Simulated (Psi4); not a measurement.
# M06-2X/def2-SVPD run of GaH2ClO (SMILES [OH][GaH][Cl])

What is the vertical ionisation energy of GaH2ClO at M06-2X/def2-SVPD? 

The calculation is run with Psi4 1.11.

1 further run of the same task is left out (set aside as unsound or not needed). Runs told in other sessions of the task aren't counted.

## (1) The structure to begin with

The species is GaH2ClO (5 atoms), meant as a singlet with charge 0. As SMILES, `[OH][GaH][Cl]`. The coordinates come from a PBE0-D4/def2-TZVP relaxation. This is one conformer, not always the lowest.

Bond lengths: O1–Ga2 1.772 Å, Ga2–Cl3 2.145 Å, O1–H4 0.960 Å, Ga2–H5 1.541 Å. Angles: O1–Ga2–Cl3 115.0°, O1–Ga2–H5 122.5°, Cl3–Ga2–H5 122.5°, Ga2–O1–H4 113.5°.

## (2) Energy and gradient at M06-2X/def2-SVPD

File job.in:

```
memory 2200 mb

molecule m {
  0 1
  O     -1.152400     0.516000    -0.496900
  Ga     0.470000     0.208100     0.146200
  Cl     0.927500    -1.856600     0.504600
  H     -1.672300    -0.281800    -0.622300
  H      1.477200     1.340600     0.426900
  units angstrom
  symmetry c1
  no_reorient
  no_com
}

set {
  puream true
  e_convergence 1e-09
  d_convergence 1e-08
  scf_type pk
  dft_radial_points 99
  dft_spherical_points 590
}

energy_value, wavefunction = gradient("m06-2x/def2-SVPD", return_wfn=True)
oeprop(wavefunction, "DIPOLE", "WIBERG_LOWDIN_INDICES", "LOWDIN_CHARGES", title="M06-2X")
```

Command:

```bash
$ psi4 -i job.in -o job.out -n 1
```

job.out:

```text
[...]
  Running in c1 symmetry.
[...]
  Nuclear repulsion =  255.054728086578365
[...]
  Multiplicity = 1
[...]
  Nalpha       = 29
  Nbeta        = 29
[...]
    Number of basis functions: 104
[...]
   @RKS iter   1: -2459.43378915113044   -2.23185e+00   2.40371e-02 DIIS/ADIIS
[...]
   @RKS iter  13: -2461.08466086363887    9.09495e-13   3.96260e-09 DIIS
[...]
    Orbital Energies [Eh]
    ---------------------
    Doubly Occupied:
       1A   -374.743014     2A   -102.639315     3A    -46.648524
       4A    -41.420993     5A    -41.417871     6A    -41.416720
       7A    -19.643816     8A     -9.807089     9A     -7.532103
      10A     -7.528975    11A     -7.528403    12A     -5.802701
      13A     -4.082095    14A     -4.075590    15A     -4.072072
      16A     -1.111267    17A     -1.048892    18A     -1.044310
      19A     -1.040593    20A     -1.039434    21A     -1.018543
      22A     -0.901824    23A     -0.585585    24A     -0.502356
      25A     -0.438447    26A     -0.417342    27A     -0.411110
      28A     -0.392748    29A     -0.384102
[...]
  @RKS Final Energy: -2461.08466086363887
   => Energetics <=
    Nuclear Repulsion Energy =            255.0547280865783648
    One-Electron Energy =               -3932.4493112069649214
    Two-Electron Energy =                1269.6005320513477272
    DFT Exchange-Correlation Energy =     -53.2906097946003854
    Empirical Dispersion Energy =           0.0000000000000000
    VV10 Nonlocal Energy =                  0.0000000000000000
    Total Energy =                      -2461.0846608636388737
[...]
  -Total Gradient:
     Atom            X                  Y                   Z
    ------   -----------------  -----------------  -----------------
       1        0.004228348477     0.000334595048     0.001567823678
       2       -0.003648876761    -0.007816959446    -0.000681711182
       3       -0.001919411261     0.009451289998    -0.001575811567
       4        0.003923311540     0.000278829748     0.001467535752
       5       -0.002316776866    -0.002403535804    -0.000662928702
[...]
 Multipole Moments:
 ------------------------------------------------------------------------------------
     Multipole            Electronic (a.u.)      Nuclear  (a.u.)        Total (a.u.)
 ------------------------------------------------------------------------------------
 L = 1.  Multiply by 2.5417464519 to convert [e a0] to [Debye]
 Dipole X            :        -39.4784989           39.5391177            0.0606188
 Dipole Y            :         37.8566041          -37.6514702            0.2051338
 Dipole Z            :        -16.8888759           16.8937736            0.0048977
 Magnitude           :                                                    0.2139592
[...]
```

Run time: 52 s. Hardware: 1 thread of AMD EPYC 7R43 (Zen 3), shared host; peak memory 1 GiB.

## (3) The doublet cation: a single-point energy at UM06-2X/def2-SVPD

File clgah2o.xyz:

```xyz
5
ClGaH2O
O     -1.152400     0.516000    -0.496900
Ga     0.470000     0.208100     0.146200
Cl     0.927500    -1.856600     0.504600
H     -1.672300    -0.281800    -0.622300
H      1.477200     1.340600     0.426900
```

File calc.py:

```python
import psi4

psi4.set_memory('2200 MB')
psi4.set_num_threads(1)
psi4.set_output_file('output.dat', False)

with open('clgah2o.xyz') as f:
    atoms = ''.join(f.readlines()[2:])
mol = psi4.geometry('1 2\n' + atoms + 'symmetry c1\nno_reorient\nno_com')

psi4.set_options({
    'reference': 'uks',
    'puream': True,
    'e_convergence': 1e-09,
    'd_convergence': 1e-08,
    'scf_type': 'pk',
    'dft_radial_points': 99,
    'dft_spherical_points': 590,
    'maxiter': 100,
})

result, w = psi4.energy("m06-2x/def2-SVPD", molecule=mol, return_wfn=True)
psi4.oeprop(w, "QUADRUPOLE", "WIBERG_LOWDIN_INDICES", "LOWDIN_CHARGES", title="M06-2X")
print('E =', round(result, 9))
for k, v in sorted(psi4.core.scalar_variables().items()):
    print(f'{k:45s} {v:18.10f}')
```

Command:

```bash
$ python calc.py
```

output.dat:

```text
[...]
  Running in c1 symmetry.
[...]
  Nuclear repulsion =  255.054728086578365
[...]
  Multiplicity = 2
[...]
  Nalpha       = 29
  Nbeta        = 28
[...]
    Number of basis functions: 104
[...]
   @UKS iter   1: -2458.91929644116863   -1.71736e+00   2.42987e-02 DIIS/ADIIS
[...]
   @UKS iter  27: -2460.65172184274843   -2.54659e-10   7.70764e-09 DIIS
[...]
   @S^2 Observed:                7.614447291E-01
[...]
    Orbital Energies [Eh]
    ---------------------
    Alpha Occupied:
       1A   -374.984897     2A   -102.967450     3A    -46.890640
       4A    -41.662408     5A    -41.660392     6A    -41.659047
       7A    -19.890059     8A    -10.131016     9A     -7.865574
      10A     -7.852906    11A     -7.849701    12A     -6.044011
      13A     -4.321452    14A     -4.318113    15A     -4.313865
      16A     -1.353034    17A     -1.295715    18A     -1.284869
      19A     -1.281636    20A     -1.280521    21A     -1.260518
      22A     -1.210346    23A     -0.820685    24A     -0.765743
      25A     -0.726236    26A     -0.690067    27A     -0.674929
      28A     -0.653510    29A     -0.641982
    Alpha Virtual:
[...]
  @UKS Final Energy: -2460.65172184274843
   => Energetics <=
    Nuclear Repulsion Energy =            255.0547280865783648
    One-Electron Energy =               -3917.3649167244866476
    Two-Electron Energy =                1254.7755690157987374
    DFT Exchange-Correlation Energy =     -53.1171022206389480
    Empirical Dispersion Energy =           0.0000000000000000
    VV10 Nonlocal Energy =                  0.0000000000000000
    Total Energy =                      -2460.6517218427484295
  UHF NO Occupations:
  HONO-2 :   27  A 1.9987719
  HONO-1 :   28  A 1.9960827
[...]
 Multipole Moments:
 ------------------------------------------------------------------------------------
     Multipole            Electronic (a.u.)      Nuclear  (a.u.)        Total (a.u.)
 ------------------------------------------------------------------------------------
 L = 1.  Multiply by 2.5417464519 to convert [e a0] to [Debye]
 Dipole X            :        -38.5175731           39.5391177            1.0215446
 Dipole Y            :         36.4633476          -37.6514702           -1.1881227
 Dipole Z            :        -16.4250404           16.8937736            0.4687332
 Magnitude           :                                                    1.6355121
 L = 2.  Multiply by 1.3450342976 to convert [e a0^2] to [Debye ang]
 Quadrupole XX       :       -151.4557233          132.3978337          -19.0578896
 Quadrupole XY       :        102.2476088         -101.9447669            0.3028419
[...]
```

On the terminal:

```text
E = -2460.651721843
CURRENT ENERGY                                  -2460.6517218427
CURRENT REFERENCE ENERGY                        -2460.6517218427
DD SOLVATION ENERGY                                 0.0000000000
DFT FUNCTIONAL TOTAL ENERGY                     -2460.6517218427
DFT TOTAL ENERGY                                -2460.6517218427
DFT VV10 ENERGY                                     0.0000000000
DFT XC ENERGY                                     -53.1171022206
GRID ELECTRONS ALPHA                               29.0000010023
GRID ELECTRONS BETA                                28.0000009567
GRID ELECTRONS TOTAL                               57.0000019589
NUCLEAR REPULSION ENERGY                          255.0547280866
ONE-ELECTRON ENERGY                             -3917.3649167245
PCM POLARIZATION ENERGY                             0.0000000000
PE ENERGY                                           0.0000000000
SCF ITERATION ENERGY                            -2460.6517218427
SCF ITERATIONS                                     27.0000000000
SCF TOTAL ENERGY                                -2460.6517218427
TWO-ELECTRON ENERGY                              1254.7755690158
XC GRID RADIAL POINTS                              99.0000000000
XC GRID SPHERICAL POINTS                          590.0000000000
XC GRID TOTAL POINTS                           281447.0000000000
```

It took 2 min on 1 thread of AMD EPYC 7R43 (Zen 3), shared host; peak memory 1 GiB.

## (4) Outcome

Level: M06-2X/def2-SVPD.

| quantity | value |
| --- | --- |
| singlet GaH2ClO: total energy | -2461.08466 Eh |
| singlet GaH2ClO: dipole moment | 0.54 D |
| singlet GaH2ClO: HOMO energy | -10.45 eV |
| singlet GaH2ClO: LUMO energy | -0.66 eV |
| singlet GaH2ClO: HOMO–LUMO gap | 9.79 eV |
| singlet GaH2ClO: largest force on an atom | 0.503 eV/Å |
| doublet cation: total energy | -2460.65172 Eh |
| doublet cation: HOMO energy (highest over α and β) | -17.01 eV |
| doublet cation: LUMO energy (lowest over α and β) | -13.15 eV |
| doublet cation: ⟨S²⟩ | 0.761 |
| vertical ionisation energy (to the doublet cation) | 11.781 eV |

What this shows: Removing an electron at fixed nuclei costs 11.78 eV (1137 kJ/mol). The largest force (singlet GaH2ClO) is 0.50 eV/Å: the shape isn't a stationary point for this species at this level. −ε(HOMO) before ionisation, 10.45 eV, is 1.33 eV below this ionisation energy.
